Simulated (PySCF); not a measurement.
# H2ORu (triplet): changing the method, part 2 of 3

PySCF 2.14.0; each run moves one setting of the base script, with the edits that it forces. The steps go on from the part before.

### 3 CASCI (ROHF)

Variant 1 changes step after the SCF: optimize → casci; SCF type: UHF → ROHF; active space: none → 4 electrons in 6 orbitals.

Input file input.py:

```python
from pyscf import gto, scf, mcscf

mol = gto.M(
    atom='Ru 0.0899 0.1558 -0.1198; O -0.6382 -1.1053 0.6737; H 1.4336 0.3769 0.6576; H -0.3903 1.43 0.6576',
    basis='def2-svp',
    ecp={'Ru': 'def2-svp'},
    charge=0,
    spin=2,
    symmetry=True,
    verbose=4,
)
mf = scf.ROHF(mol)
mf.level_shift = 0.3
mf.kernel()
mc = mcscf.CASCI(mf, 6, 4)
mc.kernel()
mc.analyze()
mf.dip_moment()
print('orbital energies (hartree):', mf.mo_energy[..., max(0, mol.nelec[1]-3):mol.nelec[0]+3].round(4))
```

Run with:

```sh
$ OMP_NUM_THREADS=1 python input.py
```

Standard output:

```text
[... 28 set-up lines left out, the same as in an earlier log ...]
******** <class 'pyscf.scf.rohf.ROHF'> ********
method = ROHF
[... 12 set-up lines left out, the same as in an earlier log ...]
num. doubly occ = 12  num. singly occ = 2
[... 1 set-up line left out, the same as in an earlier log ...]
init E= -159.967207468994
  HOMO = -0.409539849337283  LUMO = -0.198516236980353  gap/eV = 5.74224
cycle= 1 E= -169.662571695731  delta_E= -9.7  |g|= 0.951  |ddm|= 1.94
  HOMO = 0.19112541317072  LUMO = 0.356933135350508  gap/eV = 4.51186
cycle= 2 E= -169.817340901144  delta_E= -0.155  |g|= 0.577  |ddm|= 0.767
  HOMO = 0.00560958978223962  LUMO = 0.325647933112143  gap/eV = 8.70869
cycle= 3 E= -169.892464379685  delta_E= -0.0751  |g|= 0.166  |ddm|= 0.446
  HOMO = -0.00730334587612911  LUMO = 0.333139266975597  gap/eV = 9.26392
cycle= 4 E= -169.905205233163  delta_E= -0.0127  |g|= 0.162  |ddm|= 0.187
  HOMO = -0.00524899417257043  LUMO = 0.329769477482047  gap/eV = 9.11632
cycle= 5 E= -169.914102998561  delta_E= -0.0089  |g|= 0.0813  |ddm|= 0.109
  HOMO = -0.015259300619788  LUMO = 0.327893744285884  gap/eV = 9.33767
cycle= 6 E= -169.919085230609  delta_E= -0.00498  |g|= 0.0371  |ddm|= 0.11
  HOMO = -0.019902511295847  LUMO = 0.327247856306527  gap/eV = 9.44644
cycle= 7 E= -169.921011478024  delta_E= -0.00193  |g|= 0.0226  |ddm|= 0.0686
  HOMO = -0.0219219767805513  LUMO = 0.328082836723773  gap/eV = 9.52412
cycle= 8 E= -169.922098732061  delta_E= -0.00109  |g|= 0.0152  |ddm|= 0.0611
  HOMO = -0.0229978920622434  LUMO = 0.327838152008939  gap/eV = 9.54674
cycle= 9 E= -169.922477827745  delta_E= -0.000379  |g|= 0.00792  |ddm|= 0.0365
  HOMO = -0.0234757439113018  LUMO = 0.327937784022748  gap/eV = 9.56245
cycle= 10 E= -169.922611481959  delta_E= -0.000134  |g|= 0.0041  |ddm|= 0.0235
  HOMO = -0.0232845687014669  LUMO = 0.3279640601306  gap/eV = 9.55796
cycle= 11 E= -169.922648272836  delta_E= -3.68e-05  |g|= 0.00255  |ddm|= 0.011
  HOMO = -0.0239713500856932  LUMO = 0.327902928668731  gap/eV = 9.57499
cycle= 12 E= -169.922664333769  delta_E= -1.61e-05  |g|= 0.00129  |ddm|= 0.00878
  HOMO = -0.0239179958607664  LUMO = 0.327899045495901  gap/eV = 9.57343
cycle= 13 E= -169.922669127627  delta_E= -4.79e-06  |g|= 0.000658  |ddm|= 0.00474
  HOMO = -0.0240273917702194  LUMO = 0.327864422680553  gap/eV = 9.57546
cycle= 14 E= -169.922670358857  delta_E= -1.23e-06  |g|= 0.000335  |ddm|= 0.00239
  HOMO = -0.024018140227012  LUMO = 0.327865141059045  gap/eV = 9.57523
cycle= 15 E= -169.922670643242  delta_E= -2.84e-07  |g|= 0.000171  |ddm|= 0.0012
  HOMO = -0.0240297297152123  LUMO = 0.327856050575923  gap/eV = 9.57530
cycle= 16 E= -169.922670710981  delta_E= -6.77e-08  |g|= 8.75e-05  |ddm|= 0.000583
  HOMO = -0.0240371601713502  LUMO = 0.327854997121661  gap/eV = 9.57547
cycle= 17 E= -169.922670724997  delta_E= -1.4e-08  |g|= 4.41e-05  |ddm|= 0.00024
  HOMO = -0.0240385636881924  LUMO = 0.327853226335315  gap/eV = 9.57546
cycle= 18 E= -169.922670728755  delta_E= -3.76e-09  |g|= 2.43e-05  |ddm|= 0.000128
  HOMO = -0.024036535111887  LUMO = 0.327853237768012  gap/eV = 9.57541
cycle= 19 E= -169.922670729905  delta_E= -1.15e-09  |g|= 1.43e-05  |ddm|= 6.5e-05
  HOMO = -0.0240368840098594  LUMO = 0.3278525386678  gap/eV = 9.57540
cycle= 20 E= -169.922670730393  delta_E= -4.89e-10  |g|= 6.93e-06  |ddm|= 4.72e-05
  HOMO = -0.174036310418848  LUMO = 0.0278526990257564  gap/eV = 5.49368
Extra cycle  E= -169.922670730497  delta_E= -1.04e-10  |g|= 5.27e-06  |ddm|= 1.86e-05
converged SCF energy = -169.922670730497

******** <class 'pyscf.mcscf.casci.CASCI'> ********
CAS (3e+1e, 6o), ncore = 11, nvir = 38
natorb = False
canonicalization = True
sorting_mo_energy = False
******** <class 'pyscf.fci.direct_spin1.FCISolver'> ********
max. cycles = 200
conv_tol = 1e-08
davidson only = False
linear dependence = 1e-12
level shift = 0.001
max iter space = 12
nroots = 1
pspace_size = 400
spin = None
Density matrix diagonal elements [1.99055489 0.99877547 0.99916752 0.00234277 0.0057261  0.00343326]
CASCI converged
CASCI E = -169.926468050483  E(CI) = -3.99432317646364  S^2 = 2.0000000
Natural occ [1.99059577e+00 9.99180448e-01 9.98785083e-01 6.42444940e-03
 3.42363622e-03 1.59061811e-03]
Natural orbital (expansion on meta-Lowdin AOs) in CAS space
               #1        #2        #3        #4        #5
0 Ru 4s          0.01320  -0.01035   0.00000   0.00560  -0.00000
0 Ru 5s          0.36790  -0.29919   0.00322   0.07432   0.00388
0 Ru 6s         -0.10563   0.08194  -0.00250  -0.13232  -0.00319
0 Ru 7s         -0.01239   0.00918  -0.00102  -0.00049  -0.00110
0 Ru 8s         -0.04657  -0.03930   0.00315   0.08021   0.00392
0 Ru 4px         0.03589   0.01924  -0.00000  -0.00359  -0.00000
0 Ru 4py         0.04774   0.02186   0.08117  -0.06859  -0.08035
0 Ru 4pz         0.08263   0.03784  -0.04687  -0.11873   0.04645
0 Ru 5px         0.02146   0.03109   0.00273   0.11746   0.00339
0 Ru 5py        -0.00168  -0.00141  -0.02449  -0.08627  -0.22529
0 Ru 5pz         0.00817  -0.01027  -0.02476   0.15699  -0.14329
0 Ru 6px        -0.01638  -0.07454  -0.00065   0.11828  -0.00082
0 Ru 6py         0.03887   0.00563   0.16213  -0.30366  -0.50293
0 Ru 6pz        -0.08507   0.03369   0.11665   0.50026  -0.26266
0 Ru 4dxy       -0.10236   0.23524   0.35414   0.27918  -0.05551
0 Ru 4dyz        0.18709   0.56163  -0.00016   0.09578  -0.00010
0 Ru 4dz^2       0.05910  -0.13587   0.61324  -0.16118  -0.09597
0 Ru 4dxz       -0.06603   0.22256  -0.35026  -0.06261  -0.38711
0 Ru 4dx2-y2    -0.18210   0.42984   0.21148  -0.21400   0.22857
0 Ru 5dxy       -0.04907   0.06309   0.18000   0.28089  -0.09670
0 Ru 5dyz       -0.10129  -0.28113  -0.00616  -0.00525  -0.00750
0 Ru 5dz^2      -0.03361   0.04912  -0.33113   0.15480   0.14374
0 Ru 5dxz       -0.04728   0.09524  -0.16655  -0.08517  -0.22669
0 Ru 5dx2-y2     0.01632   0.02353   0.01792   0.09823  -0.00881
0 Ru 4f-3       -0.00020   0.00054  -0.01588  -0.00026  -0.01522
0 Ru 4f-2       -0.00817   0.00026   0.00493  -0.01522   0.00982
0 Ru 4f-1        0.00760   0.01990   0.00396   0.01897  -0.00126
0 Ru 4f+0        0.01094  -0.02162   0.00104   0.00864   0.00130
0 Ru 4f+1        0.00436   0.01154  -0.00886   0.01094  -0.00023
0 Ru 4f+2        0.00756  -0.00699   0.01359   0.01304   0.02330
0 Ru 4f+3       -0.01268   0.02328  -0.00127  -0.00690  -0.00159
1 O 1s           0.00041   0.00064  -0.00000  -0.00174   0.00000
1 O 2s           0.09451  -0.00920   0.01812  -0.02042   0.02077
1 O 3s           0.01365  -0.04333   0.01548  -0.00049   0.01887
1 O 2px         -0.23030  -0.05481  -0.26451  -0.18112  -0.20407
1 O 2py         -0.41533  -0.05270   0.14812  -0.33459   0.11319
1 O 2pz         -0.11614  -0.38226  -0.00714   0.04626  -0.00843
1 O 3px          0.00354  -0.02165   0.03369   0.02701   0.04280
1 O 3py         -0.01993   0.02769  -0.02702   0.00903  -0.03315
1 O 3pz         -0.00432   0.03120  -0.01186   0.06147  -0.01464
1 O 3dxy        -0.00628   0.00393   0.01041   0.01005  -0.00058
1 O 3dyz         0.00694   0.00812  -0.00108  -0.00267   0.00506
1 O 3dz^2        0.01204  -0.00693   0.00362  -0.00955   0.00438
1 O 3dxz         0.00166   0.01029   0.00249  -0.00534  -0.00953
1 O 3dx2-y2      0.00586  -0.00736   0.01873  -0.00179  -0.00110
2 H 1s          -0.49597  -0.01285  -0.05153   0.14367   0.27994
2 H 2s          -0.01988  -0.05739  -0.03545   0.17507   0.20008
2 H 2px          0.01432   0.00518  -0.02797   0.03299   0.03052
2 H 2py          0.00471  -0.01991  -0.01607   0.00808   0.00771
2 H 2pz          0.03958   0.02404   0.04585   0.00593   0.02183
3 H 1s          -0.47891  -0.05560   0.04744   0.16528  -0.28457
3 H 2s          -0.01469  -0.07046   0.03781   0.18088  -0.19725
3 H 2px          0.00024  -0.02724   0.03275  -0.00338   0.04816
3 H 2py          0.01603  -0.01118   0.04252   0.03121  -0.01747
3 H 2pz          0.03045   0.04517  -0.04311  -0.00943  -0.01825
               #6
0 Ru 4s         -0.00548
0 Ru 5s         -0.59579
0 Ru 6s         -0.21016
0 Ru 7s          0.02562
0 Ru 8s          0.00798
0 Ru 4px         0.05018
0 Ru 4py        -0.01344
0 Ru 4pz        -0.02327
0 Ru 5px        -0.16499
0 Ru 5py        -0.01570
0 Ru 5pz         0.03246
0 Ru 6px        -0.36595
0 Ru 6py        -0.13540
0 Ru 6pz         0.21652
0 Ru 4dxy       -0.01983
0 Ru 4dyz       -0.13675
0 Ru 4dz^2       0.01147
0 Ru 4dxz       -0.06177
0 Ru 4dx2-y2    -0.13240
0 Ru 5dxy        0.00720
0 Ru 5dyz        0.07010
0 Ru 5dz^2      -0.00112
0 Ru 5dxz       -0.05040
0 Ru 5dx2-y2     0.03307
0 Ru 4f-3       -0.00020
0 Ru 4f-2        0.00621
0 Ru 4f-1       -0.01156
0 Ru 4f+0       -0.01598
0 Ru 4f+1       -0.00670
0 Ru 4f+2       -0.00067
0 Ru 4f+3        0.01279
1 O 1s          -0.00017
1 O 2s          -0.12766
1 O 3s          -0.21384
1 O 2px         -0.03955
1 O 2py         -0.08228
1 O 2pz          0.17774
1 O 3px         -0.02816
1 O 3py         -0.07515
1 O 3pz         -0.04219
1 O 3dxy        -0.00583
1 O 3dyz        -0.00107
1 O 3dz^2        0.00601
1 O 3dxz        -0.00309
1 O 3dx2-y2      0.00582
2 H 1s          -0.21336
2 H 2s          -0.23815
2 H 2px          0.07184
2 H 2py          0.02036
2 H 2pz         -0.02322
3 H 1s          -0.19928
3 H 2s          -0.23334
3 H 2px         -0.01461
3 H 2py          0.07292
3 H 2pz         -0.03296
<mo_coeff-mcscf|mo_coeff-hf>  1      1        1.00000000
<mo_coeff-mcscf|mo_coeff-hf>  2      2        0.99999991
<mo_coeff-mcscf|mo_coeff-hf>  3      3        0.99999992
<mo_coeff-mcscf|mo_coeff-hf>  4      4        0.99999987
<mo_coeff-mcscf|mo_coeff-hf>  5      5        0.99999999
<mo_coeff-mcscf|mo_coeff-hf>  6      6        0.99999996
<mo_coeff-mcscf|mo_coeff-hf>  7      7        0.99994530
<mo_coeff-mcscf|mo_coeff-hf>  8      8        0.99997840
<mo_coeff-mcscf|mo_coeff-hf>  9      9        0.99994416
<mo_coeff-mcscf|mo_coeff-hf>  10     10       0.99997849
<mo_coeff-mcscf|mo_coeff-hf>  11     11       0.99999883
<mo_coeff-mcscf|mo_coeff-hf>  12     12       1.00000000
<mo_coeff-mcscf|mo_coeff-hf>  13     13       1.00000000
<mo_coeff-mcscf|mo_coeff-hf>  14     14       1.00000000
<mo_coeff-mcscf|mo_coeff-hf>  15     15       1.00000000
<mo_coeff-mcscf|mo_coeff-hf>  16     16       1.00000000
<mo_coeff-mcscf|mo_coeff-hf>  17     17       1.00000000
<mo_coeff-mcscf|mo_coeff-hf>  18     18       0.99998780
<mo_coeff-mcscf|mo_coeff-hf>  19     19       0.99998763
<mo_coeff-mcscf|mo_coeff-hf>  20     20       0.99999937
<mo_coeff-mcscf|mo_coeff-hf>  21     21       0.99999848
<mo_coeff-mcscf|mo_coeff-hf>  22     22       0.99999868
<mo_coeff-mcscf|mo_coeff-hf>  23     23       0.99997955
<mo_coeff-mcscf|mo_coeff-hf>  24     24       0.99998347
<mo_coeff-mcscf|mo_coeff-hf>  25     25       0.99997922
<mo_coeff-mcscf|mo_coeff-hf>  26     26       0.99999828
<mo_coeff-mcscf|mo_coeff-hf>  27     27       0.99997854
<mo_coeff-mcscf|mo_coeff-hf>  28     28       0.99999888
<mo_coeff-mcscf|mo_coeff-hf>  29     29       0.99998448
<mo_coeff-mcscf|mo_coeff-hf>  30     30       0.99999914
<mo_coeff-mcscf|mo_coeff-hf>  31     31       0.99999935
<mo_coeff-mcscf|mo_coeff-hf>  32     32       0.99999749
<mo_coeff-mcscf|mo_coeff-hf>  33     33       0.99999993
<mo_coeff-mcscf|mo_coeff-hf>  34     34       0.99999733
<mo_coeff-mcscf|mo_coeff-hf>  35     35       0.99999985
<mo_coeff-mcscf|mo_coeff-hf>  36     36       0.99999980
<mo_coeff-mcscf|mo_coeff-hf>  37     37       0.99999954
<mo_coeff-mcscf|mo_coeff-hf>  38     38       0.99999981
<mo_coeff-mcscf|mo_coeff-hf>  39     39       0.99999967
<mo_coeff-mcscf|mo_coeff-hf>  40     40       0.99999995
<mo_coeff-mcscf|mo_coeff-hf>  41     41       0.99999972
<mo_coeff-mcscf|mo_coeff-hf>  42     42       0.99999919
<mo_coeff-mcscf|mo_coeff-hf>  43     43       0.99999918
<mo_coeff-mcscf|mo_coeff-hf>  44     44       0.99999995
<mo_coeff-mcscf|mo_coeff-hf>  45     45       0.99999994
<mo_coeff-mcscf|mo_coeff-hf>  46     46       0.99999935
<mo_coeff-mcscf|mo_coeff-hf>  47     47       0.99999937
<mo_coeff-mcscf|mo_coeff-hf>  48     48       0.99999993
<mo_coeff-mcscf|mo_coeff-hf>  49     49       0.99999992
<mo_coeff-mcscf|mo_coeff-hf>  50     50       0.99999996
<mo_coeff-mcscf|mo_coeff-hf>  51     51       0.99999991
<mo_coeff-mcscf|mo_coeff-hf>  52     52       0.99999991
<mo_coeff-mcscf|mo_coeff-hf>  53     53       0.99999990
<mo_coeff-mcscf|mo_coeff-hf>  54     54       0.99999993
<mo_coeff-mcscf|mo_coeff-hf>  55     55       1.00000000
** Largest CI components **
  [alpha occ-orbitals] [beta occ-orbitals]            CI coefficient
  [0 1 2]              [0]                             0.996798594821
 ** Mulliken pop on meta-lowdin orthogonal AOs  **
 ** Mulliken pop  **
pop of  0 Ru 4s           1.83215
pop of  0 Ru 5s           0.54255
pop of  0 Ru 6s           0.08450
pop of  0 Ru 7s           0.02765
pop of  0 Ru 8s           0.09710
pop of  0 Ru 4px          1.99299
pop of  0 Ru 4py          1.80396
pop of  0 Ru 4pz          1.80809
pop of  0 Ru 5px          0.00329
pop of  0 Ru 5py          0.11386
pop of  0 Ru 5pz          0.09327
pop of  0 Ru 6px          0.01160
pop of  0 Ru 6py          0.07795
pop of  0 Ru 6pz          0.06844
pop of  0 Ru 4dxy         0.80408
pop of  0 Ru 4dyz         1.11650
pop of  0 Ru 4dz^2        0.79191
pop of  0 Ru 4dxz         0.77062
pop of  0 Ru 4dx2-y2      1.35493
pop of  0 Ru 5dxy         0.15954
pop of  0 Ru 5dyz         0.34816
pop of  0 Ru 5dz^2        0.19571
pop of  0 Ru 5dxz         0.16969
pop of  0 Ru 5dx2-y2      0.01204
pop of  0 Ru 4f-3         0.00104
pop of  0 Ru 4f-2         0.00176
pop of  0 Ru 4f-1         0.00096
pop of  0 Ru 4f+0         0.00153
pop of  0 Ru 4f+1         0.00045
pop of  0 Ru 4f+2         0.00120
pop of  0 Ru 4f+3         0.00201
pop of  1 O 1s            1.99997
pop of  1 O 2s            1.91090
pop of  1 O 3s            0.02009
pop of  1 O 2px           1.69316
pop of  1 O 2py           1.49617
pop of  1 O 2pz           1.71055
pop of  1 O 3px           0.01806
pop of  1 O 3py           0.01701
pop of  1 O 3pz           0.02339
pop of  1 O 3dxy          0.00282
pop of  1 O 3dyz          0.00281
pop of  1 O 3dz^2         0.00229
pop of  1 O 3dxz          0.00198
pop of  1 O 3dx2-y2       0.00301
pop of  2 H 1s            1.36282
pop of  2 H 2s            0.01104
pop of  2 H 2px           0.01236
pop of  2 H 2py           0.00488
pop of  2 H 2pz           0.02219
pop of  3 H 1s            1.34353
pop of  3 H 2s            0.01179
pop of  3 H 2px           0.01089
pop of  3 H 2py           0.01124
pop of  3 H 2pz           0.01754
 ** Mulliken atomic charges  **
charge of    0Ru =      1.71049
charge of    1O =     -0.90221
charge of    2H =     -0.41329
charge of    3H =     -0.39499
Mulliken spin population analysis on meta-Lowdin AOs:
 ** Mulliken pop on meta-lowdin orthogonal AOs  **
 ** Mulliken pop  **
pop of  0 Ru 4s           0.00011
pop of  0 Ru 5s           0.10056
pop of  0 Ru 6s           0.00609
pop of  0 Ru 7s           0.00010
pop of  0 Ru 8s           0.00151
pop of  0 Ru 4px          0.00029
pop of  0 Ru 4py          0.00702
pop of  0 Ru 4pz          0.00353
pop of  0 Ru 5px          0.00122
pop of  0 Ru 5py          0.00068
pop of  0 Ru 5pz          0.00077
pop of  0 Ru 6px          0.00546
pop of  0 Ru 6py          0.02651
pop of  0 Ru 6pz          0.01462
pop of  0 Ru 4dxy         0.17947
pop of  0 Ru 4dyz         0.31603
pop of  0 Ru 4dz^2        0.39343
pop of  0 Ru 4dxz         0.17231
pop of  0 Ru 4dx2-y2      0.22948
pop of  0 Ru 5dxy         0.03597
pop of  0 Ru 5dyz         0.07922
pop of  0 Ru 5dz^2        0.11168
pop of  0 Ru 5dxz         0.03690
pop of  0 Ru 5dx2-y2      0.00087
pop of  0 Ru 4f-3         0.00025
pop of  0 Ru 4f-2         0.00003
pop of  0 Ru 4f-1         0.00042
pop of  0 Ru 4f+0         0.00048
pop of  0 Ru 4f+1         0.00021
pop of  0 Ru 4f+2         0.00024
pop of  0 Ru 4f+3         0.00055
pop of  1 O 1s            0.00000
pop of  1 O 2s            0.00094
pop of  1 O 3s            0.00229
pop of  1 O 2px           0.07342
pop of  1 O 2py           0.02612
pop of  1 O 2pz           0.14679
pop of  1 O 3px           0.00162
pop of  1 O 3py           0.00143
pop of  1 O 3pz           0.00110
pop of  1 O 3dxy          0.00012
pop of  1 O 3dyz          0.00007
pop of  1 O 3dz^2         0.00006
pop of  1 O 3dxz          0.00011
pop of  1 O 3dx2-y2       0.00040
pop of  2 H 1s           -0.00297
pop of  2 H 2s            0.00446
pop of  2 H 2px           0.00077
pop of  2 H 2py           0.00065
pop of  2 H 2pz           0.00272
pop of  3 H 1s           -0.00016
pop of  3 H 2s            0.00638
pop of  3 H 2px           0.00182
pop of  3 H 2py           0.00189
pop of  3 H 2pz           0.00393
 ** Mulliken atomic charges  **
charge of    0Ru =     14.27398
charge of    1O =      7.74552
charge of    2H =      0.99436
charge of    3H =      0.98613
spop of 0 Ru 4s         0.00011
spop of 0 Ru 5s         0.10056
spop of 0 Ru 6s         0.00609
spop of 0 Ru 7s         0.00010
spop of 0 Ru 8s         0.00151
spop of 0 Ru 4px        0.00029
spop of 0 Ru 4py        0.00702
spop of 0 Ru 4pz        0.00353
spop of 0 Ru 5px        0.00122
spop of 0 Ru 5py        0.00068
spop of 0 Ru 5pz        0.00077
spop of 0 Ru 6px        0.00546
spop of 0 Ru 6py        0.02651
spop of 0 Ru 6pz        0.01462
spop of 0 Ru 4dxy       0.17947
spop of 0 Ru 4dyz       0.31603
spop of 0 Ru 4dz^2      0.39343
spop of 0 Ru 4dxz       0.17231
spop of 0 Ru 4dx2-y2    0.22948
spop of 0 Ru 5dxy       0.03597
spop of 0 Ru 5dyz       0.07922
spop of 0 Ru 5dz^2      0.11168
spop of 0 Ru 5dxz       0.03690
spop of 0 Ru 5dx2-y2    0.00087
spop of 0 Ru 4f-3       0.00025
spop of 0 Ru 4f-2       0.00003
spop of 0 Ru 4f-1       0.00042
spop of 0 Ru 4f+0       0.00048
spop of 0 Ru 4f+1       0.00021
spop of 0 Ru 4f+2       0.00024
spop of 0 Ru 4f+3       0.00055
spop of 1 O 1s          0.00000
spop of 1 O 2s          0.00094
spop of 1 O 3s          0.00229
spop of 1 O 2px         0.07342
spop of 1 O 2py         0.02612
spop of 1 O 2pz         0.14679
spop of 1 O 3px         0.00162
spop of 1 O 3py         0.00143
spop of 1 O 3pz         0.00110
spop of 1 O 3dxy        0.00012
spop of 1 O 3dyz        0.00007
spop of 1 O 3dz^2       0.00006
spop of 1 O 3dxz        0.00011
spop of 1 O 3dx2-y2     0.00040
spop of 2 H 1s         -0.00297
spop of 2 H 2s          0.00446
spop of 2 H 2px         0.00077
spop of 2 H 2py         0.00065
spop of 2 H 2pz         0.00272
spop of 3 H 1s         -0.00016
spop of 3 H 2s          0.00638
spop of 3 H 2px         0.00182
spop of 3 H 2py         0.00189
spop of 3 H 2pz         0.00393
Mulliken atomic spins:
spin of  0Ru =      1.72602
spin of  1O =      0.25448
spin of  2H =      0.00564
spin of  3H =      0.01387
Dipole moment(X, Y, Z, Debye):  1.22339,  2.11939, -4.03515
orbital energies (hartree): [-0.493  -0.4728 -0.467  -0.1829 -0.174   0.0279  0.059   0.0598]
```

It took 2.4 s on 1 thread of Arm Neoverse N1, shared host.

Result: E(SCF) = -169.922671 Eh (+0.3647 eV from the base), E(CAS) − E(SCF) = -0.00380 Eh, μ = 4.72 D (of the SCF density).

Natural occupations of the active orbitals: 1.99, 1.00, 1.00, 0.01, 0.00, 0.00. All lie within 0.1 of a whole number.

[end of part 2 of 3]
